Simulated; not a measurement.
# K2Ge: further runs on a relaxed guess

This session takes a relaxed cell of K2Ge and sets out to compute bands, density of states and charges.

Computed with an electronic-structure code (DFT PBE, scalar-relativistic, plane waves, PAW, unless a step's input says otherwise).

1 further run of the same task is left out (set aside as unsound or not needed).

### 1 Starting point

The structure is cubic, space group Fd-3m (No. 227). The conventional cell has a = 9.698 Å, b = 9.698 Å, c = 9.698 Å, α = 90.00°, β = 90.00°, γ = 90.00°. K (site symmetry -3m) has 6 K at 3.43 Å as nearest neighbours. Around Ge (site symmetry -43m) lie 12 K at 4.02 Å and 4 Ge at 4.20 Å.

As a file:

```cif
data_structure
_symmetry_space_group_name_H-M 'Fd-3m:1'
_symmetry_Int_Tables_number 227
_cell_length_a 9.6984
_cell_length_b 9.6984
_cell_length_c 9.6984
_cell_angle_alpha 90.000
_cell_angle_beta 90.000
_cell_angle_gamma 90.000
_cell_volume 912.21
loop_
_atom_site_label
_atom_site_type_symbol
_atom_site_symmetry_multiplicity
_atom_site_Wyckoff_symbol
_atom_site_fract_x
_atom_site_fract_y
_atom_site_fract_z
_atom_site_occupancy
K1 K 16 c 0.12500 0.12500 0.12500 1
Ge1 Ge 8 b 0.00000 0.00000 0.50000 1
```

It is the end of an earlier relaxation with the same method, from a database cell with other species swapped in; it needn't be the stable form of this composition. At a tolerance of 0.05 Å it has space group Fd-3m (No. 227); it has 38.01 Å³/atom, an uncorrected energy of +0.53 eV/atom over the elements.

### 2 Electronic structure at the relaxed geometry

input.yaml reads:

```yaml
crystal:
  lattice:
    - [0.0, 4.8491780038, 4.8491780038]
    - [4.8491780038, 0.0, 4.8491780038]
    - [4.8491780038, 4.8491780038, 0.0]
  atoms:
    - { symbol: K, position: [0.625, 0.625, 0.625] }
    - { symbol: K, position: [0.125, 0.625, 0.625] }
    - { symbol: K, position: [0.625, 0.625, 0.125] }
    - { symbol: K, position: [0.625, 0.125, 0.625] }
    - { symbol: Ge, position: [0.0, 0.0, 0.0] }
    - { symbol: Ge, position: [0.25, 0.25, 0.25] }
basis:
  ecutwfc: 420
kpoints:
  mp_grid: { grid: [8, 8, 8] }
  band_path:
    path:
      - [[0.0, 0.0, 0.0], [0.5, 0.0, 0.5], [0.625, 0.25, 0.625]]
      - [[0.375, 0.375, 0.75], [0.0, 0.0, 0.0], [0.5, 0.5, 0.5], [0.5, 0.25, 0.75], [0.5, 0.0, 0.5]]
    npoints: 14
hamiltonian:
  xc: pbe
scf:
  occupations: { method: gaussian, width: 0.1 }
  n_extra_bands: 15
output:
  forces: true
  stress: true
  eigenvalues: true
  populations: true
  dos: { projected: true, de: 0.02, nscf_kmesh: { grid: [10, 10, 10] } }
  bader: true
  write_density: true
  write_potential: true
  elf: true
  volumetric_format: npy
```

Command:

```bash
$ dft run input.yaml --threads 1 --pin off --max-ram 2560MiB --backend cpu --events-out ev --progress --plain --runs-dir out
```

The program printed:

```text
Warning: RAYON_NUM_THREADS=1 ignored (pool sized by the plan → 1); use --threads N
scf.n_extra_bands = 15 over 32 filled bands (N_el = 64.0): the run solves 47 bands
Engine: dft, aarch64-unknown-linux-gnu
Pseudopotentials: kind: paw
Pseudopotential: K, paw, valence charge 9, recommended cutoff 420 eV (normal), K.paw
Pseudopotential: Ge, paw, valence charge 14, recommended cutoff 420 eV (normal), Ge.paw
Functional definition: PBE
  parameter kappa = 0.804
  parameter beta = 0.06672455060314922
  exchange = pbe_x(kappa = kappa, mu = beta*pi^2/3)
  correlation = pbe_c(beta = beta)
Crystal: 6 atoms, lattice volume = 228.052 Å³
Basis set: ecut = 420 eV, 4477 PW (Γ), exchange–correlation on 96×96×96 points (8 copies of the dense FFT grid, shifted against one another)
Bands: 47, of which v1, the nominal top of the filled ones, is band 32 counted from 1 (31 counted from 0)
Symmetry: 48 space group operations
Space group: Fd-3m (ITA 227), of the structure as read, at distance tolerance 6.1e-5 Å
k-points: 29 of 512
Non-local potential: K, projectors of the file, l = 0: 3, l = 1: 2, l = 2: 2
Non-local potential: Ge, projectors of the file, l = 0: 2, l = 1: 2, l = 2: 3, l = 3: 1
PAW form: soft (Blöchl's): semilocal exchange-correlation on the pseudo side does not see the compensation charge
PAW one-centre angular grid: K, 110 points (default); XC on 64 Gauss nodes
PAW one-centre angular grid: Ge, 590 points (default); XC on 64 Gauss nodes
Initial density: superposition of atomic densities (neutral atoms: chi_scale 0, normalization atom), corrected by the library's trained network
Initial wavefunctions: pseudopotential atomic-orbital guess
Functional: x = pbe(κ = 0.804, μ = 0.2195149727645171), c = pbe(β = 0.06672455060314922)
SCF iter   1: F=—  HF=-14737.902725 eV  |F-HF|=—  |Δ(HF+E_count)|=         —  Δρ=8.53e-4  dr2=5.79e-3  ethr=1.77e-3  ⟨swp⟩=9.8  Hψ=7249  notcnv=0  defer=18
preconditioner: auto → Resta (q_TF=auto, 2.208 Å⁻¹)  ε∞=3.0  [insulator: Δε(μ)=0.153 eV  Ē_g=5.995 eV  σ=0.100 eV  W_gap=0.71  n_scr=50 (ndim 8)  ℏωp=8.5 eV  f_vac=0.000  D(μ)=1.90/eV (n_scr^D=8)  ε∞_Penn≈3.0]
SCF iter   2: F=—  HF=-14737.902077 eV  |F-HF|=—  |Δ(HF+E_count)|=   6.48e-4  Δρ=3.79e-4  dr2=5.66e-4  ethr=9.05e-6  ⟨swp⟩=1.8  Hψ=1782  notcnv=0  defer=22
SCF iter   3: F=—  HF=-14737.902069 eV  |F-HF|=—  |Δ(HF+E_count)|=   8.44e-6  Δρ=1.55e-4  dr2=5.38e-5  ethr=8.84e-7  ⟨swp⟩=3.0  Hψ=2053  notcnv=0  defer=22
SCF iter   4: F=—  HF=-14737.902002 eV  |F-HF|=—  |Δ(HF+E_count)|=   6.72e-5  Δρ=5.76e-5  dr2=1.17e-5  ethr=8.40e-8  ⟨swp⟩=2.0  Hψ=1987  notcnv=0  defer=22
SCF iter   5: F=—  HF=-14737.901996 eV  |F-HF|=—  |Δ(HF+E_count)|=   5.52e-6  Δρ=1.42e-5  dr2=1.35e-6  ethr=1.83e-8  ⟨swp⟩=2.0  Hψ=1977  notcnv=0  defer=22
SCF iter   6: F=-14737.901996 eV  HF=-14737.901996 eV  |F-HF|=1.21e-8  |Δ(HF+E_count)|=   3.50e-8  Δρ=2.14e-6  dr2=1.87e-8  ethr=1.56e-10  ⟨swp⟩=13.1  Hψ=9263  notcnv=0
SCF 1 converged in 6 iterations: F = -14737.901996 eV  dr2 = 1.87e-8
NSCF: frozen V_eff on 86 k-points
NSCF: frozen V_eff on 47 k-points
SCF converged after 6 iterations
Free energy (F): -14737.901996 eV
Harris-Foulkes:  -14737.901996 eV  (|F-HF|=1.21e-8)
Internal energy: -14737.892616 eV  (E = F + TS)
E sigma→0 (E₀):  -14737.897306 eV
Entropy (-TS):   -0.009380 eV (-1.563 meV/atom)
Fermi energy:    4.768642 eV
--- Per-component energies (eV) ---
  E_band       = -863.698682
  E_kinetic    = 1228.766779
  E_local      = -7861.990449  (includes V_loc(G=0)·N_el)
  E_nonlocal   = 881.250029
  E_hartree    = 3198.034402
  E_xc         = -685.576308
  E_vxc        = -780.154266  (∫ρ·V_xc dr)
  E_paw        = -7159.623219  (= ΣΔE_a)
  E_vpaw       = -727.638334  (= ΣTr[D̂ρ^β])
  E_aug_tail   = 0.000683  (compensation charges beyond the density's cutoff)
  E_ewald      = -4338.754534
  E_smearing   = -0.009380  (= −TS)
  E_closure    = 0.000000  (closes the sum)
  Σ components = -14737.901996   (vs F -14737.901996, Δ=0.00e0)
--- Forces (eV/Å), atoms counted from 1 ---
  atom   1  K      0.00000000    -0.00000000     0.00000000
  atom   2  K      0.00000000    -0.00000000     0.00000000
  atom   3  K      0.00000000    -0.00000000    -0.00000000
  atom   4  K      0.00000000    -0.00000000    -0.00000000
  atom   5  Ge     0.00000000    -0.00000000     0.00000000
  atom   6  Ge    -0.00000000     0.00000000    -0.00000000
  max |Σ_I F_I| component: 1.16e-18 eV/Å
--- Stress (GPa, compression-positive) ---
        0.004063      -0.000000       0.000000
       -0.000000       0.004063      -0.000000
        0.000000       0.000000       0.004063
  P = ⅓ Tr σ = 0.0041 GPa (0.041 kbar)
--- Band table (eV; the first three rows and the last of 29) ---
  k-point 0: bands = ["-27.7129", "-27.5853", "-27.5853", "-27.5853", "-19.7352", "-19.7352", "-19.7343", "-19.7343", "-19.7341", "-19.7341", "-19.7341", "-19.7327", "-19.7327", "-19.7327", "-11.9771", "-11.3761", "-11.3761", "-11.3761", "-11.1480", "-11.1480", "-10.8895", "-10.8895", "-10.8895", "-10.8251", "-10.8251", "-10.8251", "-3.0815", "-2.1246", "3.7550", "3.7550", "3.7550", "3.7665", "4.8364", "4.8364", "4.8364", "6.4047", "6.4047", "6.4047", "6.9550", "8.1522", "8.3474", "8.3474", "8.6713", "8.6713", "9.9604", "9.9604", "9.9604"]
  k-point 1: bands = ["-27.7093", "-27.5890", "-27.5853", "-27.5853", "-19.7352", "-19.7352", "-19.7343", "-19.7343", "-19.7341", "-19.7341", "-19.7341", "-19.7327", "-19.7327", "-19.7327", "-11.9550", "-11.3752", "-11.3664", "-11.3664", "-11.1435", "-11.1435", "-10.9185", "-10.8943", "-10.8943", "-10.8361", "-10.8361", "-10.8251", "-3.0499", "-2.1572", "3.5870", "3.7500", "3.7500", "3.8941", "4.8446", "4.8446", "4.9124", "6.4761", "6.4761", "6.5256", "7.1163", "8.0487", "8.3638", "8.3638", "8.5872", "8.5872", "9.7526", "10.1014", "10.1014"]
  k-point 2: bands = ["-27.6997", "-27.5989", "-27.5853", "-27.5853", "-19.7351", "-19.7351", "-19.7344", "-19.7344", "-19.7341", "-19.7341", "-19.7340", "-19.7328", "-19.7327", "-19.7327", "-11.8967", "-11.3714", "-11.3426", "-11.3426", "-11.1272", "-11.1272", "-10.9949", "-10.9186", "-10.9186", "-10.8555", "-10.8555", "-10.8250", "-2.9650", "-2.2426", "3.2282", "3.7409", "3.7409", "4.2740", "4.8556", "4.8556", "5.1521", "6.5640", "6.6788", "6.6788", "7.6076", "7.8230", "8.3753", "8.3753", "8.4891", "8.4891", "9.1913", "9.9467", "9.9467"]
  k-point 28: bands = ["-27.6497", "-27.6497", "-27.5854", "-27.5854", "-19.7348", "-19.7348", "-19.7348", "-19.7348", "-19.7342", "-19.7342", "-19.7334", "-19.7334", "-19.7325", "-19.7325", "-11.5936", "-11.5936", "-11.2260", "-11.2260", "-11.1166", "-11.1166", "-11.0505", "-11.0505", "-10.9259", "-10.9259", "-10.9009", "-10.9009", "-2.5966", "-2.5966", "3.0693", "3.0693", "4.2701", "4.2701", "5.1990", "5.1990", "6.0767", "6.0767", "7.5487", "7.5487", "7.9284", "7.9284", "7.9685", "7.9685", "8.6893", "8.6893", "8.9095", "8.9095", "9.2727"]
--- Löwdin populations: 6 sites ---
  site symbol       q [e]
     0      K      8.5051
     1      K      8.5051
     2      K      8.5051
     3      K      8.5051
     4     Ge     14.8319
     5     Ge     14.8319
  spilling = 0.004931 (of n_electrons = 64.000000)
--- Bader charges: 6 sites ---
  site symbol  charge [e]  shift [e]
     0      K      0.5646     0.0000
     1      K      0.5646     0.0000
     2      K      0.5646     0.0000
     3      K      0.5646     0.0000
     4     Ge     -1.1292     0.0000
     5     Ge     -1.1292     0.0000
  estimated error of the sums over rays = 2.4e-4 e
```

Wall time 81 s (1 thread of Arm Neoverse V1, shared host); peak memory 0.77 GiB.

By site:

| atom | Löwdin electrons | Bader charge (e) | Bader volume (Å³) |
| --- | --- | --- | --- |
| K1 | 8.51 | +0.56 | 26.6 |
| K2 | 8.51 | +0.56 | 26.6 |
| K3 | 8.51 | +0.56 | 26.6 |
| K4 | 8.51 | +0.56 | 26.6 |
| Ge5 | 14.83 | -1.13 | 60.8 |
| Ge6 | 14.83 | -1.13 | 60.8 |

The Löwdin counts miss 0.32 of the 64 electrons, which the atomic orbitals do not span, so they are no charges.

bands.tsv at the labelled points (eV, zero at the Fermi level; the bands nearest the Fermi level):

| point | band 29 | band 30 | band 31 | band 32 | band 33 | band 34 | band 35 | band 36 |
| --- | --- | --- | --- | --- | --- | --- | --- | --- |
| Γ | -1.01 | -1.01 | -1.01 | -1.00 | 0.07 | 0.07 | 0.07 | 1.64 |
| X | -1.40 | -1.40 | -1.03 | -1.03 | 0.61 | 0.61 | 1.27 | 1.27 |
| U | -1.85 | -1.29 | -1.00 | -0.34 | 0.49 | 0.53 | 0.89 | 1.69 |
| K | -1.85 | -1.29 | -1.00 | -0.34 | 0.49 | 0.53 | 0.89 | 1.69 |
| Γ | -1.01 | -1.01 | -1.01 | -1.00 | 0.07 | 0.07 | 0.07 | 1.64 |
| L | -1.95 | -1.03 | -1.03 | 0.08 | 0.08 | 0.58 | 0.61 | 1.40 |
| W | -1.70 | -1.70 | -0.50 | -0.50 | 0.43 | 0.43 | 1.31 | 1.31 |
| X | -1.40 | -1.40 | -1.03 | -1.03 | 0.61 | 0.61 | 1.27 | 1.27 |

Counts of states by energy window (eV from the Fermi level), total and by projection:

```
from  to  total  K 4s  Ge 4s  Ge 4p
  -7  -6   0.16  0.00   0.15   0.00
  -6  -5   0.00  0.00   0.00   0.00
  -5  -4   0.00  0.00   0.00   0.00
  -4  -3   0.00  0.00   0.00   0.00
  -3  -2   0.00  0.00   0.00   0.00
  -2  -1   4.21  1.06   0.07   2.93
  -1   0   3.77  0.58   0.13   2.81
   0   1   5.79  0.69   0.01   3.88
   1   2   2.57  1.11   0.04   0.55
   2   3   5.34  1.12   0.06   0.27
   3   4  10.62  0.55   0.04   0.23
```

The solved bands begin to run out at 4.1 eV, so nothing above is shown.

Below -7 eV lie 56 or so more states.

The maps below are laid out on this run's own conventional cell (a, b, c = 9.698, 9.698, 9.698 Å).

Density in a lattice plane of the grid's cell (edges 9.70 and 9.70 Å, at 0.125 of the third edge), which holds K.

Ten even steps from ' ' (0.03 e/Å³) to '@' (4.19 e/Å³):
```
                ::--::                          
              ::##@@##::                        
              ::##@@##::                        
                ::--::                          
                                                
    ::--::                                      
  ::##@@##::                                    
  ::##@@##::                                    
    ::--::                                      
                                                
                                        ::--::  
                                      ::##@@##::
                                      ::##@@##::
                                        ::--::  
                                                
                            ::--::              
                          ::##@@##::            
                          ::##@@##::            
                            ::--::              
                                                
```
Columns run along the first of these edges and rows up along the second, over one cell in 24 and 20 even steps from the bottom left corner. Atoms in the plane (fractional): K at (0.12, 0.62), K at (0.62, 0.12), K at (0.38, 0.88), K at (0.88, 0.38).

ELF in the same plane.

Ten even steps from '0' (0.03) to '9' (0.87):
```
666530059995000001223456
665420299899201334432345
443310299899202456654323
200000059995003566665432
002320002320013566666531
059995000000223456666530
299899201334432345665420
299899202456654323443310
059995003566665432210000
001210013566666531001210
000001223456666530059995
201334432345665420299899
202456654323443310299899
003566665432200000059995
013566666531002320002320
223456666530059995000000
432345665420299899201334
654323443310299899202456
665432210000059995003566
666531001210001210013566
```
Columns run along the first of these edges and rows up along the second, over one cell in 24 and 20 even steps from the bottom left corner. Atoms in the plane (fractional): K at (0.12, 0.62), K at (0.62, 0.12), K at (0.38, 0.88), K at (0.88, 0.38).

Both are smooth fields of the valence electrons: close to the nuclei they are not physical.

Outside the cores ELF peaks at 0.64 beside Ge, off the lines to its neighbours, 1.3 Å from Ge.

### 3 Changing settings: xc_grid 4, mp_grid.shift [0.5, 0.5, 0.5]

input.yaml reads:

```yaml
crystal:
  lattice:
    - [0.0, 4.8491780038, 4.8491780038]
    - [4.8491780038, 0.0, 4.8491780038]
    - [4.8491780038, 4.8491780038, 0.0]
  atoms:
    - { symbol: K, position: [0.625, 0.625, 0.625] }
    - { symbol: K, position: [0.125, 0.625, 0.625] }
    - { symbol: K, position: [0.625, 0.625, 0.125] }
    - { symbol: K, position: [0.625, 0.125, 0.625] }
    - { symbol: Ge, position: [0.0, 0.0, 0.0] }
    - { symbol: Ge, position: [0.25, 0.25, 0.25] }
basis:
  ecutwfc: 420
  xc_grid: 4
kpoints:
  mp_grid: { grid: [8, 8, 8], shift: [0.5, 0.5, 0.5] }
hamiltonian:
  xc: pbe
scf:
  occupations: { method: gaussian, width: 0.1 }
output:
  forces: true
  eigenvalues: true
  stress: true
```

Command:

```bash
$ dft run input.yaml --threads 1 --pin off --max-ram 2560MiB --backend cpu --events-out ev --progress --plain --runs-dir out
```

The program printed, shortened:

```text
Warning: crystal.symmetry: narrowed to the stabiliser of the k-point mesh — unitary ops 48 → 12; excluded 36 operations that carry a point of the 8×8×8 mesh (shift [0.5, 0.5, 0.5]) off the mesh (the run samples exactly the mesh kpoints.mp_grid names, as under crystal.symmetry.detect: [...]
Warning: RAYON_NUM_THREADS=1 ignored (pool sized by the plan → 1); use --threads N
[...]
[... 4 set-up lines as earlier in the session ...]
[...]
Crystal: 6 atoms, lattice volume = 228.052 Å³
Basis set: ecut = 420 eV, 4477 PW (Γ), exchange–correlation on 192×192×192 points (64 copies of the dense FFT grid, shifted against one another)
Bands: 39, of which v1, the nominal top of the filled ones, is band 32 counted from 1 (31 counted from 0)
Symmetry: 12 space group operations
k-points: 60 of 512
[...]
SCF iter   1: F=—  HF=-14737.901400 eV  |F-HF|=—  |Δ(HF+E_count)|=         —  Δρ=1.17e-3  dr2=1.53e-2  ethr=1.77e-3  ⟨swp⟩=10.4  Hψ=11814  notcnv=0
[...]
SCF iter   8: F=-14737.902657 eV  HF=-14737.902657 eV  |F-HF|=4.94e-8  |Δ(HF+E_count)|=   2.20e-8  Δρ=2.68e-6  dr2=8.21e-8  ethr=1.56e-10  ⟨swp⟩=9.1  Hψ=8190  notcnv=0
[...]
SCF converged after 8 iterations
Free energy (F): -14737.902657 eV
[...]
E sigma→0 (E₀):  -14737.898317 eV
Entropy (-TS):   -0.008680 eV (-1.447 meV/atom)
Fermi energy:    4.764519 eV
[...]
--- Forces (eV/Å), atoms counted from 1 ---
  atom   1  K      0.00000000     0.00000000    -0.00000000
  atom   2  K      0.00000000     0.00000000     0.00000000
  atom   3  K      0.00000000    -0.00000000     0.00000000
  atom   4  K      0.00000000     0.00000000     0.00000000
  atom   5  Ge     0.00022512     0.00022512     0.00022512
  atom   6  Ge    -0.00022512    -0.00022512    -0.00022512
[...]
--- Stress (GPa, compression-positive) ---
        0.005593       0.001889       0.001889
        0.001889       0.005593       0.001889
        0.001889       0.001889       0.005593
  P = ⅓ Tr σ = 0.0056 GPa (0.056 kbar)
--- Band table (eV; the first three rows and the last of 60) ---
[...]
```

Run time: 28 s. Hardware: 1 thread of Arm Neoverse V1, shared host; peak memory 0.9 GiB.

| run | ending | energy change | pressure (GPa) | gap (eV) | force (eV/Å) | cycles | time |
| --- | --- | --- | --- | --- | --- | --- | --- |
| step 2 | converged | 0 | 0.0 | 0.00 | 0.00 | 6 | 81 s |
| variant | converged | -0.1 meV/atom | 0.0 | 0.00 | 0.00 | 8 | 28 s |

Changing the numerical grids and k-point mesh hardly moves the energy: -0.1 meV/atom.

### 4 Outcome

```
                 quantity                 value
                      gap          none (metal)
states at the Fermi level  0.42 per eV per cell
            Bader charges   K +0.56, Ge -1.13 e
```

What this shows: It comes out metallic. Of the projected weight within 0.25 eV of the Fermi level, the largest part is Ge 4p (88 %). The projections leave out shells that the potentials don't hold, such as empty d states. Charge transfer between the atoms is strong (Bader charges up to 1.1 e).
